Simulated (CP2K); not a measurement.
# GFN1-xTB run of C2H6BFS (SMILES BSC(C)F), part 2 of 2

CP2K 2026.2. The steps go on from the part before.

## (3) The triplet at the same level

job.inp

```
&GLOBAL
   PROJECT job
   RUN_TYPE ENERGY
   PRINT_LEVEL MEDIUM
&END GLOBAL
&FORCE_EVAL
   METHOD QUICKSTEP
   &DFT
      CHARGE 0
      MULTIPLICITY 3
      UKS T
      &QS
         METHOD XTB
         EPS_DEFAULT 1.0E-10
         &XTB
            GFN_TYPE 1
            CHECK_ATOMIC_CHARGES F
         &END XTB
      &END QS
      &POISSON
         PERIODIC NONE
         POISSON_SOLVER ANALYTIC
      &END POISSON
      &SCF
         SCF_GUESS ATOMIC
         EPS_SCF 1.0E-07
         MAX_SCF 50
         &OT ON
            MINIMIZER DIIS
            PRECONDITIONER FULL_SINGLE_INVERSE
         &END OT
         &OUTER_SCF
            EPS_SCF 1.0E-07
            MAX_SCF 5
         &END OUTER_SCF
      &END SCF
      &PRINT
         &MOMENTS
            PERIODIC F
            REFERENCE COM
            MAX_MOMENT 1
         &END MOMENTS
         &MO_CUBES
            NLUMO 1
            NHOMO -1
            WRITE_CUBE F
         &END MO_CUBES
         &HIRSHFELD OFF
         &END HIRSHFELD
      &END PRINT
   &END DFT
   &SUBSYS
      &CELL
         ABC [angstrom] 15 17.4 16.1
         PERIODIC NONE
      &END CELL
      &COORD
         B     -0.702430     1.957300     1.174120
         S      0.088640     1.318020    -0.247030
         C      0.034270    -0.514360     0.029520
         C      0.689900    -1.239560    -1.124150
         F     -1.271340    -0.907280     0.151720
         H     -1.079770     1.236380     2.008550
         H     -0.816350     3.115710     1.231420
         H      0.516140    -0.725140     0.990510
         H      0.165790    -1.006760    -2.047360
         H      0.651740    -2.313660    -0.954800
         H      1.723400    -0.920640    -1.212500
      &END COORD
      &TOPOLOGY
         &CENTER_COORDINATES
         &END CENTER_COORDINATES
      &END TOPOLOGY
   &END SUBSYS
&END FORCE_EVAL
```

On the command line:

```bash
OMP_NUM_THREADS=1 cp2k.psmp -i job.inp > job.out 2>&1
```

Log:

```text
CP2K| version string:                                       CP2K version 2026.2
 CP2K| Input file name                                                   job.inp

 GLOBAL| Basis set file name                                           BASIS_SET
 GLOBAL| Potential file name                                           POTENTIAL
 GLOBAL| Coordinate file name                                      __STD_INPUT__
 GLOBAL| Method name                                                        CP2K
 GLOBAL| Project name                                                        job
 GLOBAL| Run type                                                         ENERGY
 GLOBAL| FFT library                                                       FFTW3
 GLOBAL| Diagonalization library                                       ScaLAPACK
 GLOBAL| Global print level                                               MEDIUM
 GLOBAL| Total number of message passing processes                             1
 GLOBAL| Number of threads for this process                                    1
 GLOBAL| CPU model name                                                  UNKNOWN

 CELL| Volume [angstrom^3]:                                          4202.100000
 CELL| Vector a [angstrom]:      15.000     0.000     0.000   |a| =    15.000000
 CELL| Vector b [angstrom]:       0.000    17.400     0.000   |b| =    17.400000
 CELL| Vector c [angstrom]:       0.000     0.000    16.100   |c| =    16.100000
 CELL| Angle (b,c), alpha [degree]:                                    90.000000
 CELL| Angle (a,c), beta  [degree]:                                    90.000000
 CELL| Angle (a,b), gamma [degree]:                                    90.000000
 CELL| Numerically orthorhombic:                                             YES
 CELL| Periodicity                                                          NONE

 GENERATE|  Preliminary Number of Bonds generated:                             0
 GENERATE|  Achieved consistency in connectivity generation.

 xTB| Parameter file                                             xTB1_parameters
 xTB| Basis expansion STO-NG                                                   6
 xTB| Basis expansion STO-NG for Hydrogen                                      4
 xTB| Repulsive pair potential accuracy                               0.1000E-09
 xTB| Repulsive enhancement factor                                      0.000000
 xTB| Halogen interaction potential                                            T
 xTB| Halogen interaction potential cutoff radius                         20.000
 xTB| Nonbonded interactions                                                   F
 xTB| vdW potential type:                                              DFTD3(BJ)
 xTB| D3 Dispersion: Parameter                                         dftd3.dat
 xTB| Huckel constants ks kp kd                        1.850     2.250     2.000
 xTB| Huckel constants ksp k2sh                                  2.080     2.850
 xTB| Mataga-Nishimoto exponent                                            2.000
 xTB| Repulsion potential exponent                                         1.500
 xTB| Coordination number scaling kcn(s) kcn(p) kc     0.006    -0.003    -0.005
 xTB| Electronegativity scaling                                           -0.007
 xTB| Halogen potential scaling kxr kx2                          1.300     0.440
 xTB| SCC mixer:                                                       AUTO
 xTB| tblite accuracy:                                                 1.000E+00
 xTB| tblite SCC mixer damping:                                            0.400
 xTB| tblite SCC mixer iterations:                                           250
 xTB| tblite SCC mixer memory:                                               250
 xTB| tblite SCC mixer solver:                                         GVD
 xTB| tblite SCC mixer omega0:                                         1.000E-02
 xTB| tblite SCC mixer min weight:                                     1.000E+00
 xTB| tblite SCC mixer max weight:                                     1.000E+05
 xTB| tblite SCC mixer weight factor:                                  1.000E-02

 vdW POTENTIAL|                                                   Pair Potential
 vdW POTENTIAL|          DFT-D3 (Version 3.1)
 vdW POTENTIAL|          Potential Form: S. Grimme et al, JCP 132: 154104 (2010)
 vdW POTENTIAL|          BJ Damping: S. Grimme et al, JCC 32: 1456 (2011)
 vdW POTENTIAL|          Cutoff Radius [Bohr]:                             15.00
 vdW POTENTIAL|          s6 Scaling Factor:                               1.0000
 vdW POTENTIAL|          a1 Damping Factor:                               0.6300
 vdW POTENTIAL|          s8 Scaling Factor:                               2.4000
 vdW POTENTIAL|          a2 Damping Factor:                               5.0000
 vdW POTENTIAL|          Cutoff for CN calculation:                   0.1000E-05

 ATOMIC KIND INFORMATION

  1. Atomic kind: B                                     Number of atoms:       1

     Orbital Basis Set                                              Boron_STO-6G

       Number of orbital shell sets:                                           2
       Number of orbital shells:                                               2
       Number of primitive Cartesian functions:                               12
       Number of Cartesian basis functions:                                    4
       Number of spherical basis functions:                                    4
       Norm type:                                                              2

[... 152 lines left out ...]
  Step     Update method      Time    Convergence         Total energy    Change
[... 9 lines left out ...]
  Core Hamiltonian energy:                                    -17.66577021755309
  Repulsive potential energy:                                   0.14246705676238
  Electronic energy:                                            0.02495056585817
  DFTB3 3rd order energy:                                      -0.00035479886262
  Dispersion energy:                                           -0.00345866648013
[... 1 line left out ...]

  Total energy:                                               -17.50216606027530

  outer SCF iter =    1 RMS gradient =   0.13E-06 energy =        -17.5021660603

  ----------------------------------- OT ---------------------------------------
  Minimizer      : DIIS                : direct inversion
                                         in the iterative subspace
                                         using   7 DIIS vectors
                                         safer DIIS on
  Preconditioner : FULL_SINGLE_INVERSE : inversion of
                                         H + eS - 2*(Sc)(c^T*H*c+const)(Sc)^T
  Precond_solver : DEFAULT
  stepsize       :    0.08000000                  energy_gap     :    0.08000000
  eps_taylor     :   0.10000E-15                  max_taylor     :             4
  ----------------------------------- OT ---------------------------------------

  Step     Update method      Time    Convergence         Total energy    Change
  ------------------------------------------------------------------------------
     1 OT DIIS     0.80E-01    0.0     0.00000012       -17.5021660603 -8.89E-12
     2 OT DIIS     0.80E-01    0.0     0.00000011       -17.5021660603 -1.22E-12
     3 OT DIIS     0.80E-01    0.0     0.00000008       -17.5021660603 -4.41E-12

  *** SCF run converged in     3 steps ***

  Core Hamiltonian energy:                                    -17.66577021982808
  Repulsive potential energy:                                   0.14246705676238
  Electronic energy:                                            0.02495057013974
  DFTB3 3rd order energy:                                      -0.00035480088371
  Dispersion energy:                                           -0.00345866648013
  Correction for halogen bonding:                               0.00000000000000

  Total energy:                                               -17.50216606028981

  outer SCF iter =    2 RMS gradient =   0.79E-07 energy =        -17.5021660603
  outer SCF loop converged in   2 iterations or   53 steps

 MULLIKEN POPULATION ANALYSIS

 # Atom  Element  Kind  Atomic population (alpha,beta)   Net charge  Spin moment
      1   B          1           2.071352     1.040052    -0.111404     1.031300
      2   S          2           3.294421     2.763985    -0.058406     0.530436
      3   C          3           1.890368     1.824120     0.285512     0.066248
[... 7 lines of this table left out ...]
     11   H          5           0.478546     0.477195     0.044259     0.001351
 # Total charge and spin        16.000000    14.000000    -0.000000

 TB_DIPOLE| Dipole type                                             non-periodic
 TB_DIPOLE| Ref. Point [Bohr]      13.35453698      16.18636269      15.13640636
 TB_DIPOLE| Moment [a.u.]           0.83281898      -0.49495244      -0.17075350
 TB_DIPOLE| Moment [Debye]          2.11681450      -1.25804350      -0.43401207
 TB_DIPOLE| Derivative [a.u.]       0.00000000       0.00000000       0.00000000

 -------------------------------------------------------------------------------
 ----                             MULTIGRID INFO                            ----
 -------------------------------------------------------------------------------
 total grid count     :          4970              cutoff [a.u.]            1.00

 PW_GRID| Information for grid number                                          2
 PW_GRID| Cutoff [a.u.]                                                      1.0
 PW_GRID| spherical cutoff:                                                   NO
 PW_GRID|   Bounds   1             -7       7                Points:          15
 PW_GRID|   Bounds   2             -7       7                Points:          15
 PW_GRID|   Bounds   3             -7       7                Points:          15
 PW_GRID| Volume element (a.u.^3)   8.402         Volume (a.u.^3)     28357.1768
 PW_GRID| Grid span                                                    FULLSPACE

 POISSON| Solver                                                        ANALYTIC
 POISSON| Periodicity                                                       NONE

  Eigenvalues of the occupied subspace spin            1
 ---------------------------------------------
      -0.88061206     -0.85961549     -0.68248117     -0.64390431
      -0.60430280     -0.58837889     -0.57776264     -0.55008601
      -0.54044613     -0.53607290     -0.50567783     -0.49064285
      -0.45227367     -0.44114893     -0.43812533     -0.23067662
 Fermi Energy [eV] :   -6.277030

  Eigenvalues of the occupied subspace spin            2
 ---------------------------------------------
      -0.88061206     -0.85961549     -0.68248117     -0.64390431
      -0.60430280     -0.58837889     -0.57776264     -0.55008601
      -0.54044613     -0.53607290     -0.50567783     -0.49064285
      -0.45227367     -0.44114893
 Fermi Energy [eV] :  -12.004273

 ENERGY| Total FORCE_EVAL ( QS ) energy [hartree]            -17.502166060289806

 MEMORY| Estimated peak process memory [MiB]                                 155

 -------------------------------------------------------------------------------
 ----                             MULTIGRID INFO                            ----
 -------------------------------------------------------------------------------
 total grid count     :         13893              cutoff [a.u.]            1.00

 -------------------------------------------------------------------------------
 -                                                                             -
 -                                T I M I N G                                  -
 -                                                                             -
 -------------------------------------------------------------------------------
 SUBROUTINE                       CALLS  ASD         SELF TIME        TOTAL TIME
                                MAXIMUM       AVERAGE  MAXIMUM  AVERAGE  MAXIMUM
 CP2K                                 1  1.0    0.005    0.005    0.694    0.694
 qs_energies                          1  2.0    0.000    0.000    0.632    0.632
 scf_env_do_scf                       1  3.0    0.000    0.000    0.621    0.621
 scf_env_do_scf_inner_loop           53  4.0    0.003    0.003    0.589    0.589
 qs_scf_new_mos                      53  5.0    0.000    0.000    0.549    0.549
 qs_scf_loop_do_ot                   53  6.0    0.000    0.000    0.549    0.549
 ot_scf_mini                         53  7.0    0.001    0.001    0.522    0.522
 dbcsr_multiply_generic            2329 10.1    0.031    0.031    0.487    0.487
 ot_mini                             53  8.0    0.000    0.000    0.347    0.347
 qs_ot_get_derivative               106  9.0    0.000    0.000    0.288    0.288
 make_m2s                          4658 11.1    0.015    0.015    0.207    0.207
 qs_ot_get_derivative_diag           95 10.0    0.001    0.001    0.204    0.204
 multiply_cannon                   2329 11.1    0.080    0.080    0.136    0.136
 make_images                       4658 12.1    0.040    0.040    0.115    0.115
 qs_ot_get_p                        110  7.9    0.000    0.000    0.110    0.110
 -------------------------------------------------------------------------------

 -------------------------------------------------------------------------------
```

Wall time 0.91 s (1 thread of Arm Neoverse V2, shared host).

## (4) What came out

What follows sums up all 2 parts.

At GFN1-xTB:

| quantity | value |
| --- | --- |
| singlet: total energy | -17.70087 Eh |
| singlet: dipole moment (from atomic charges alone) | 1.98 D |
| singlet: HOMO energy | -12.03 eV |
| singlet: dispersion energy | -9.08 kJ/mol |
| triplet: total energy | -17.50217 Eh |
| triplet: dipole moment (from atomic charges alone) | 2.50 D |
| triplet: HOMO energy (highest over α and β) | -6.28 eV |
| triplet: dispersion energy | -9.08 kJ/mol |
| vertical energy of the triplet above the singlet | 5.407 eV |

In words: The method runs without spin polarisation, so open shells lack the exchange term that lowers high spin: such gaps come out too high and can have the wrong sign. At this shape the triplet lies 5.41 eV (125 kcal/mol) above the singlet. The dipole (singlet) comes from point charges on the atoms alone, without atomic dipoles, so it is partial. The dipole (triplet) comes from point charges on the atoms alone, without atomic dipoles, so it is partial.
